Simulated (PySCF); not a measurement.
**CH5GeNO2: core binding energies at several levels of theory**

Aim: compute the core binding energies of CH5GeNO2 (`[NH2][GeH2][C](=O)O`) at several levels, and see how far they spread and what each costs.

Computed with PySCF 2.14.0, with density-fitted response routines of our own, on a single molecule in the gas phase. Atoms are numbered from 0 throughout.

### 1 The starting structure

10 atoms, charge 0, multiplicity 1; geometry from: GFN2-xTB. The atoms were then displaced at random by about 0.01 Å, so the start is not that level's minimum.

Bonds of the start (Å): N0–Ge1 1.78, Ge1–C2 1.99, C2–O3 1.23, C2–O4 1.35, N0–H5 1.03, N0–H6 1.03, Ge1–H7 1.48, Ge1–H8 1.48, O4–H9 0.98.

### 2 Geometry optimisation at PBE0-D3(BJ)/def2-SVP

What the job is given:

```
{"job": {"xc": "PBE0", "basis": "def2-SVP", "d3": "d3bj", "grid": 1, "shake": 0.01, "kind": "geom"}, "charge": 0, "multiplicity": 1}
N     -1.668630     0.740670    -0.404920
Ge    -0.684170    -0.658060     0.087290
C      1.192690    -0.147060     0.505420
O      1.689070     0.178730     1.578110
O      1.937930    -0.160080    -0.614660
H     -1.428280     1.227330    -1.274680
H     -1.822730     1.477280     0.294380
H     -1.333550    -1.212650     1.299020
H     -0.691310    -1.579860    -1.065280
H      2.859410     0.112780    -0.425740
```

On the command line:

```sh
OMP_NUM_THREADS=1 python probes_run.py task.json out
```

The driver reads the jobs from task.json and runs them one after another.

Output:

```text
step   0  E = -2322.35500578  max force = 0.038433
step   1  E = -2322.36039342  max force = 0.014557
step   2  E = -2322.36068409  max force = 0.011434
step   3  E = -2322.36126687  max force = 0.003115
step   4  E = -2322.36128318  max force = 0.000523
step   5  E = -2322.36129116  max force = 0.000684
step   6  E = -2322.36129869  max force = 0.001528
step   7  E = -2322.36130398  max force = 0.001676
step   8  E = -2322.36131124  max force = 0.001135
step   9  E = -2322.36132112  max force = 0.000255
optimisation converged
```

Wall time 87 s (1 thread of Arm Neoverse N1, shared host); peak memory 0.46 GiB.

Step by step:

```
step  energy from step 0 (eV)  largest force component (eV/Å)
   0                   0.0000                          1.9763
   1                  -0.1466                          0.7486
   2                  -0.1545                          0.5880
   3                  -0.1704                          0.1602
   4                  -0.1708                          0.0269
   5                  -0.1710                          0.0352
   6                  -0.1712                          0.0786
   7                  -0.1714                          0.0862
   8                  -0.1716                          0.0584
   9                  -0.1718                          0.0131
```

Close pairs (by a distance rule), those that changed most:

```
  bond  before (Å)  after (Å)  change (Å)
Ge1–H8       1.476      1.536      +0.060
N0–Ge1       1.780      1.831      +0.052
Ge1–H7       1.482      1.533      +0.051
 C2–O3       1.226      1.203      -0.023
Ge1–C2       1.990      2.004      +0.014
 N0–H6       1.027      1.017      -0.011
 N0–H5       1.025      1.017      -0.009
 O4–H9       0.979      0.974      -0.005
```

The next job starts from the end point, and lists it.

```
                         at the end point                value
  point group (found at 0.08 Å tolerance)                   C1
rotational constants (GHz, main isotopes)  6.028, 1.962, 1.875
                        dipole moment (D)                 1.56
```

### 3 X-ray photoelectron lines: SCAN, X2C

What the job is given:

```
{"job": {"kind": "xps"}, "charge": 0, "multiplicity": 1}
N     -1.667735     0.875668    -0.466591
Ge    -0.717069    -0.618551    -0.000283
C      1.173441    -0.184028     0.502633
O      1.501473     0.252324     1.574336
O      2.045946    -0.372750    -0.499483
H     -1.330266     1.351878    -1.298998
H     -1.771208     1.558087     0.279995
H     -1.371423    -1.209443     1.254361
H     -0.730944    -1.577223    -1.199981
H      2.918913    -0.096689    -0.166575
```

Method: delta-SCF UKS SCAN, pcX-2 on the ionised atom, pcseg-1 elsewhere, spin-free X2C.

Output:

```text
ground state, core basis on atom 0 (N), 139 functions
  cycle   1  E = -2340.15045566  |g| = 9.21e-01
  cycle   2  E = -2339.47335951  |g| = 2.01e+00
  cycle   3  E = -2340.27785176  |g| = 4.34e-01
  cycle   4  E = -2340.31284832  |g| = 1.30e-01
  cycle   5  E = -2340.31584354  |g| = 3.79e-02
  cycle   6  E = -2340.31618512  |g| = 1.42e-02
  cycle   7  E = -2340.31622621  |g| = 5.50e-03
  cycle   8  E = -2340.31623049  |g| = 1.58e-03
  cycle   9  E = -2340.31623570  |g| = 2.23e-04
  E(ground) = -2340.45835230 Eh
hole in N 1s of atom 0
  cycle   1  E = -2324.73340962  |g| = 1.86e+00
  cycle   2  E = -2322.99951305  |g| = 2.43e+00
  cycle   3  E = -2325.09092180  |g| = 8.83e-01
  cycle   4  E = -2325.22718179  |g| = 7.28e-01
  cycle   5  E = -2325.40492992  |g| = 2.88e-01
  cycle   6  E = -2325.43948677  |g| = 6.24e-02
  cycle   7  E = -2325.44080779  |g| = 2.61e-02
  cycle   8  E = -2325.44103622  |g| = 1.05e-02
  cycle   9  E = -2325.44108733  |g| = 1.65e-03
  cycle  10  E = -2325.44108933  |g| = 7.38e-04
  cycle  11  E = -2325.44108890  |g| = 2.19e-04
  E(ion) = -2325.58247140 Eh   <S^2> = 0.7658   hole on atom = 1.000   binding energy = 404.793 eV
ground state, core basis on atom 2 (C), 139 functions
  cycle   1  E = -2340.30854058  |g| = 5.85e-02
  cycle   2  E = -2340.30856151  |g| = 1.66e-02
  cycle   3  E = -2340.30848800  |g| = 2.61e-02
  cycle   4  E = -2340.30861689  |g| = 6.89e-03
  cycle   5  E = -2340.30862449  |g| = 2.31e-03
  cycle   6  E = -2340.30862617  |g| = 4.19e-04
  E(ground) = -2340.45239278 Eh
hole in C 1s of atom 2
  cycle   1  E = -2328.94016399  |g| = 1.50e+00
  cycle   2  E = -2326.19610463  |g| = 2.50e+00
  cycle   3  E = -2329.00968377  |g| = 9.72e-01
  cycle   4  E = -2329.37420061  |g| = 5.55e-01
  cycle   5  E = -2329.37246705  |g| = 5.56e-01
  cycle   6  E = -2329.49417523  |g| = 1.05e-01
  cycle   7  E = -2329.49778616  |g| = 4.29e-02
  cycle   8  E = -2329.49876295  |g| = 1.73e-02
  cycle   9  E = -2329.49897056  |g| = 4.80e-03
  cycle  10  E = -2329.49898891  |g| = 2.80e-03
  cycle  11  E = -2329.49900077  |g| = 1.43e-03
  cycle  12  E = -2329.49900499  |g| = 6.30e-04
  cycle  13  E = -2329.49900598  |g| = 2.31e-04
  E(ion) = -2329.64129222 Eh   <S^2> = 0.7936   hole on atom = 1.000   binding energy = 294.185 eV
ground state, core basis on atom 3 (O), 139 functions
  cycle   1  E = -2340.32905741  |g| = 1.00e-01
  cycle   2  E = -2340.32680313  |g| = 1.18e-01
  cycle   3  E = -2340.32815847  |g| = 8.13e-02
  cycle   4  E = -2340.32939564  |g| = 6.00e-03
  cycle   5  E = -2340.32940534  |g| = 1.18e-03
  cycle   6  E = -2340.32940331  |g| = 4.92e-04
  E(ground) = -2340.47052391 Eh
hole in O 1s of atom 3
  cycle   1  E = -2319.72867378  |g| = 2.22e+00
  cycle   2  E = -2317.92677562  |g| = 2.51e+00
  cycle   3  E = -2319.79274502  |g| = 1.20e+00
  cycle   4  E = -2320.51685127  |g| = 3.60e-01
  cycle   5  E = -2320.55588231  |g| = 1.17e-01
  cycle   6  E = -2320.55971240  |g| = 6.68e-02
  cycle   7  E = -2320.56114231  |g| = 2.53e-02
  cycle   8  E = -2320.56146291  |g| = 6.46e-03
  cycle   9  E = -2320.56147934  |g| = 2.46e-03
  cycle  10  E = -2320.56148703  |g| = 7.77e-04
  cycle  11  E = -2320.56148481  |g| = 3.75e-04
  E(ion) = -2320.70358550 Eh   <S^2> = 0.7658   hole on atom = 1.000   binding energy = 537.886 eV
ground state, core basis on atom 4 (O), 139 functions
  cycle   1  E = -2340.32854174  |g| = 1.25e-01
  cycle   2  E = -2340.31919050  |g| = 2.35e-01
  cycle   3  E = -2340.32944760  |g| = 5.17e-02
  cycle   4  E = -2340.32996651  |g| = 2.74e-03
  cycle   5  E = -2340.32997335  |g| = 9.14e-04
  cycle   6  E = -2340.32997213  |g| = 3.53e-04
  E(ground) = -2340.47153364 Eh
hole in O 1s of atom 4
  cycle   1  E = -2319.67083079  |g| = 2.22e+00
  cycle   2  E = -2316.31575835  |g| = 2.98e+00
  cycle   3  E = -2319.62037758  |g| = 1.34e+00
  cycle   4  E = -2320.34891969  |g| = 5.88e-01
  cycle   5  E = -2320.41613115  |g| = 3.88e-01
  cycle   6  E = -2320.46631109  |g| = 1.98e-01
  cycle   7  E = -2320.48473778  |g| = 2.67e-02
  cycle   8  E = -2320.48509193  |g| = 9.13e-03
  cycle   9  E = -2320.48514220  |g| = 1.97e-03
  cycle  10  E = -2320.48514570  |g| = 1.14e-03
  cycle  11  E = -2320.48514473  |g| = 3.41e-04
  E(ion) = -2320.62743725 Eh   <S^2> = 0.7639   hole on atom = 1.000   binding energy = 539.985 eV
```

Wall time 39 s (1 thread of Arm Neoverse N1, shared host); peak memory 0.45 GiB.

The holes in one table. −ε is the ground-state orbital energy:

```
     hole  stands for                 environment  ΔSCF (eV)  −ε (eV)   ⟨S²⟩
N1s on N0          N0  nitrogen bonded to Ge, 2 H     404.79    385.9  0.766
C1s on C2          C2             carbonyl carbon     294.19    277.0  0.794
O1s on O3          O3             carbonyl oxygen     537.89    516.5  0.766
O1s on O4          O4        acid hydroxyl oxygen     539.99    518.1  0.764
```

### 4 Core holes by ΔSCF: B3LYP, X2C

Settings changed since step 3:

```diff
@@ -1,2 +1,2 @@
-{"job": {"kind": "xps"}, "charge": 0, "multiplicity": 1}
+{"job": {"kind": "xps", "xc": "B3LYP"}, "charge": 0, "multiplicity": 1}
 N     -1.667735     0.875668    -0.466591
```

With the program's defaults for keys left out, this is: delta-SCF UKS B3LYP, pcX-2 on the ionised atom, pcseg-1 elsewhere, spin-free X2C.

Output:

```text
ground state, core basis on atom 0 (N), 139 functions
  cycle   1  E = -2340.31604601  |g| = 9.80e-01
  cycle   2  E = -2339.76201977  |g| = 1.93e+00
  cycle   3  E = -2340.48068117  |g| = 3.41e-01
  cycle   4  E = -2340.50118971  |g| = 1.07e-01
  cycle   5  E = -2340.50318091  |g| = 2.46e-02
  cycle   6  E = -2340.50332038  |g| = 7.93e-03
  cycle   7  E = -2340.50333208  |g| = 2.35e-03
  cycle   8  E = -2340.50333363  |g| = 6.45e-04
  cycle   9  E = -2340.50333241  |g| = 8.57e-05
  E(ground) = -2340.50714181 Eh
hole in N 1s of atom 0
  cycle   1  E = -2324.93135897  |g| = 1.87e+00
  cycle   2  E = -2324.41220116  |g| = 2.02e+00
  cycle   3  E = -2325.59431549  |g| = 3.17e-01
  cycle   4  E = -2325.60863353  |g| = 2.33e-01
  cycle   5  E = -2325.62830319  |g| = 6.99e-02
  cycle   6  E = -2325.63011158  |g| = 1.64e-02
  cycle   7  E = -2325.63023646  |g| = 3.14e-03
  cycle   8  E = -2325.63023862  |g| = 2.05e-03
  cycle   9  E = -2325.63024198  |g| = 5.75e-04
  cycle  10  E = -2325.63024098  |g| = 1.21e-04
  E(ion) = -2325.63396207 Eh   <S^2> = 0.7591   hole on atom = 1.000   binding energy = 404.720 eV
ground state, core basis on atom 2 (C), 139 functions
  cycle   1  E = -2340.49553267  |g| = 5.17e-02
  cycle   2  E = -2340.49517445  |g| = 5.43e-02
  cycle   3  E = -2340.49565772  |g| = 2.44e-02
  cycle   4  E = -2340.49574756  |g| = 1.10e-02
  cycle   5  E = -2340.49577005  |g| = 1.82e-03
  cycle   6  E = -2340.49577049  |g| = 2.85e-04
  E(ground) = -2340.49945174 Eh
hole in C 1s of atom 2
  cycle   1  E = -2329.12853831  |g| = 1.51e+00
  cycle   2  E = -2326.57468804  |g| = 2.44e+00
  cycle   3  E = -2329.24731805  |g| = 9.30e-01
  cycle   4  E = -2329.60240295  |g| = 4.42e-01
  cycle   5  E = -2329.62149645  |g| = 3.88e-01
  cycle   6  E = -2329.67620198  |g| = 9.31e-02
  cycle   7  E = -2329.67954760  |g| = 2.44e-02
  cycle   8  E = -2329.67984963  |g| = 7.56e-03
  cycle   9  E = -2329.67988383  |g| = 3.30e-03
  cycle  10  E = -2329.67989768  |g| = 1.60e-03
  cycle  11  E = -2329.67990827  |g| = 8.72e-04
  cycle  12  E = -2329.67991105  |g| = 2.91e-04
  E(ion) = -2329.68352652 Eh   <S^2> = 0.7717   hole on atom = 1.000   binding energy = 294.316 eV
ground state, core basis on atom 3 (O), 139 functions
  cycle   1  E = -2340.51586676  |g| = 7.30e-02
  cycle   2  E = -2340.51489441  |g| = 8.28e-02
  cycle   3  E = -2340.51575264  |g| = 4.47e-02
  cycle   4  E = -2340.51610046  |g| = 6.73e-03
  cycle   5  E = -2340.51610820  |g| = 6.89e-04
  cycle   6  E = -2340.51610998  |g| = 2.25e-04
  E(ground) = -2340.51984264 Eh
hole in O 1s of atom 3
  cycle   1  E = -2319.92657116  |g| = 2.23e+00
  cycle   2  E = -2318.55589561  |g| = 2.48e+00
  cycle   3  E = -2320.24736258  |g| = 9.97e-01
  cycle   4  E = -2320.68364197  |g| = 4.11e-01
  cycle   5  E = -2320.74965674  |g| = 9.89e-02
  cycle   6  E = -2320.75369206  |g| = 2.69e-02
  cycle   7  E = -2320.75401146  |g| = 5.86e-03
  cycle   8  E = -2320.75402867  |g| = 3.33e-03
  cycle   9  E = -2320.75403321  |g| = 1.28e-03
  cycle  10  E = -2320.75403378  |g| = 4.95e-04
  E(ion) = -2320.75773148 Eh   <S^2> = 0.7583   hole on atom = 1.000   binding energy = 537.754 eV
ground state, core basis on atom 4 (O), 139 functions
  cycle   1  E = -2340.51645385  |g| = 7.44e-02
  cycle   2  E = -2340.51524613  |g| = 9.04e-02
  cycle   3  E = -2340.51641733  |g| = 4.25e-02
  cycle   4  E = -2340.51675016  |g| = 3.71e-03
  cycle   5  E = -2340.51675433  |g| = 8.70e-04
  cycle   6  E = -2340.51675455  |g| = 2.18e-04
  E(ground) = -2340.52042517 Eh
hole in O 1s of atom 4
  cycle   1  E = -2319.87048051  |g| = 2.23e+00
  cycle   2  E = -2316.84661752  |g| = 2.89e+00
  cycle   3  E = -2319.98957700  |g| = 1.22e+00
  cycle   4  E = -2320.58978044  |g| = 4.80e-01
  cycle   5  E = -2320.65266075  |g| = 2.60e-01
  cycle   6  E = -2320.67171708  |g| = 1.33e-01
  cycle   7  E = -2320.67881222  |g| = 1.99e-02
  cycle   8  E = -2320.67902115  |g| = 4.20e-03
  cycle   9  E = -2320.67902930  |g| = 1.08e-03
  cycle  10  E = -2320.67902974  |g| = 4.68e-04
  E(ion) = -2320.68266864 Eh   <S^2> = 0.7577   hole on atom = 1.000   binding energy = 539.813 eV
```

Run time: 57 s. Hardware: 1 thread of Arm Neoverse N1, shared host; peak memory 0.53 GiB.

Binding energies by hole, beside the orbital energy of the ground state; the difference holds orbital relaxation and, for a density functional, its self-interaction error:

```
     hole  stands for                 environment  ΔSCF (eV)  −ε (eV)   ⟨S²⟩
N1s on N0          N0  nitrogen bonded to Ge, 2 H     404.72    389.6  0.759
C1s on C2          C2             carbonyl carbon     294.32    280.4  0.772
O1s on O3          O3             carbonyl oxygen     537.75    520.9  0.758
O1s on O4          O4        acid hydroxyl oxygen     539.81    522.4  0.758
```

### 5 Core holes by ΔSCF: PBE0, X2C

Settings changed since step 4:

```diff
@@ -1,2 +1,2 @@
-{"job": {"kind": "xps", "xc": "B3LYP"}, "charge": 0, "multiplicity": 1}
+{"job": {"kind": "xps", "xc": "PBE0"}, "charge": 0, "multiplicity": 1}
 N     -1.667735     0.875668    -0.466591
```

With the program's defaults for keys left out, this is: delta-SCF UKS PBE0, pcX-2 on the ionised atom, pcseg-1 elsewhere, spin-free X2C.

Output:

```text
ground state, core basis on atom 0 (N), 139 functions
  cycle   1  E = -2339.75340929  |g| = 9.05e-01
  cycle   2  E = -2339.36653083  |g| = 1.67e+00
  cycle   3  E = -2339.90021276  |g| = 2.76e-01
  cycle   4  E = -2339.91361462  |g| = 8.61e-02
  cycle   5  E = -2339.91494011  |g| = 1.75e-02
  cycle   6  E = -2339.91501431  |g| = 5.47e-03
  cycle   7  E = -2339.91502031  |g| = 1.49e-03
  cycle   8  E = -2339.91502028  |g| = 5.48e-04
  cycle   9  E = -2339.91501953  |g| = 6.43e-05
  E(ground) = -2339.91813156 Eh
hole in N 1s of atom 0
  cycle   1  E = -2324.35894983  |g| = 1.87e+00
  cycle   2  E = -2323.99962796  |g| = 1.89e+00
  cycle   3  E = -2325.03213735  |g| = 2.80e-01
  cycle   4  E = -2325.05152067  |g| = 1.41e-01
  cycle   5  E = -2325.05829171  |g| = 5.71e-02
  cycle   6  E = -2325.05949597  |g| = 1.18e-02
  cycle   7  E = -2325.05956227  |g| = 2.39e-03
  cycle   8  E = -2325.05956707  |g| = 1.22e-03
  cycle   9  E = -2325.05956707  |g| = 7.55e-04
  cycle  10  E = -2325.05956742  |g| = 1.01e-04
  E(ion) = -2325.06260346 Eh   <S^2> = 0.7612   hole on atom = 1.000   binding energy = 404.240 eV
ground state, core basis on atom 2 (C), 139 functions
  cycle   1  E = -2339.90806720  |g| = 6.71e-02
  cycle   2  E = -2339.90771565  |g| = 5.54e-02
  cycle   3  E = -2339.90815380  |g| = 3.18e-02
  cycle   4  E = -2339.90833233  |g| = 1.05e-02
  cycle   5  E = -2339.90835612  |g| = 1.47e-03
  cycle   6  E = -2339.90835641  |g| = 2.25e-04
  E(ground) = -2339.91136669 Eh
hole in C 1s of atom 2
  cycle   1  E = -2328.56166290  |g| = 1.51e+00
  cycle   2  E = -2326.18940894  |g| = 2.33e+00
  cycle   3  E = -2328.69277150  |g| = 9.13e-01
  cycle   4  E = -2329.04858276  |g| = 3.92e-01
  cycle   5  E = -2329.06578466  |g| = 3.43e-01
  cycle   6  E = -2329.10868656  |g| = 8.52e-02
  cycle   7  E = -2329.11153379  |g| = 2.31e-02
  cycle   8  E = -2329.11180632  |g| = 7.70e-03
  cycle   9  E = -2329.11185732  |g| = 3.58e-03
  cycle  10  E = -2329.11189045  |g| = 2.19e-03
  cycle  11  E = -2329.11191452  |g| = 1.14e-03
  cycle  12  E = -2329.11192192  |g| = 3.80e-04
  E(ion) = -2329.11486361 Eh   <S^2> = 0.7832   hole on atom = 1.000   binding energy = 293.788 eV
ground state, core basis on atom 3 (O), 139 functions
  cycle   1  E = -2339.92763021  |g| = 9.52e-02
  cycle   2  E = -2339.92678471  |g| = 7.88e-02
  cycle   3  E = -2339.92719982  |g| = 6.27e-02
  cycle   4  E = -2339.92789376  |g| = 6.21e-03
  cycle   5  E = -2339.92790209  |g| = 8.06e-04
  cycle   6  E = -2339.92790144  |g| = 2.23e-04
  E(ground) = -2339.93094325 Eh
hole in O 1s of atom 3
  cycle   1  E = -2319.35483497  |g| = 2.23e+00
  cycle   2  E = -2318.46480029  |g| = 2.31e+00
  cycle   3  E = -2319.86211824  |g| = 8.05e-01
  cycle   4  E = -2320.07856739  |g| = 4.70e-01
  cycle   5  E = -2320.18022259  |g| = 9.20e-02
  cycle   6  E = -2320.18347895  |g| = 4.92e-02
  cycle   7  E = -2320.18445244  |g| = 1.09e-02
  cycle   8  E = -2320.18450611  |g| = 2.38e-03
  cycle   9  E = -2320.18451009  |g| = 8.53e-04
  cycle  10  E = -2320.18451038  |g| = 1.80e-04
  E(ion) = -2320.18751644 Eh   <S^2> = 0.7598   hole on atom = 1.000   binding energy = 537.246 eV
ground state, core basis on atom 4 (O), 139 functions
  cycle   1  E = -2339.92845035  |g| = 1.02e-01
  cycle   2  E = -2339.92668280  |g| = 1.11e-01
  cycle   3  E = -2339.92838720  |g| = 5.57e-02
  cycle   4  E = -2339.92896613  |g| = 1.21e-03
  cycle   5  E = -2339.92896768  |g| = 2.66e-04
  E(ground) = -2339.93196664 Eh
hole in O 1s of atom 4
  cycle   1  E = -2319.29851180  |g| = 2.23e+00
  cycle   2  E = -2317.82910715  |g| = 2.56e+00
  cycle   3  E = -2319.71244747  |g| = 9.48e-01
  cycle   4  E = -2320.00834440  |g| = 5.14e-01
  cycle   5  E = -2320.09774515  |g| = 1.68e-01
  cycle   6  E = -2320.10630255  |g| = 8.27e-02
  cycle   7  E = -2320.10909329  |g| = 1.29e-02
  cycle   8  E = -2320.10919060  |g| = 3.75e-03
  cycle   9  E = -2320.10920451  |g| = 1.30e-03
  cycle  10  E = -2320.10920586  |g| = 6.04e-04
  cycle  11  E = -2320.10920627  |g| = 2.08e-04
  E(ion) = -2320.11215294 Eh   <S^2> = 0.7591   hole on atom = 1.000   binding energy = 539.325 eV
```

Wall time 57 s (1 thread of Arm Neoverse N1, shared host); peak memory 0.53 GiB.

The holes in one table. −ε is the ground-state orbital energy:

```
     hole  stands for                 environment  ΔSCF (eV)  −ε (eV)   ⟨S²⟩
N1s on N0          N0  nitrogen bonded to Ge, 2 H     404.24    391.4  0.761
C1s on C2          C2             carbonyl carbon     293.79    281.8  0.783
O1s on O3          O3             carbonyl oxygen     537.25    523.0  0.760
O1s on O4          O4        acid hydroxyl oxygen     539.32    524.6  0.759
```

(Continued in part 2 of 3.)
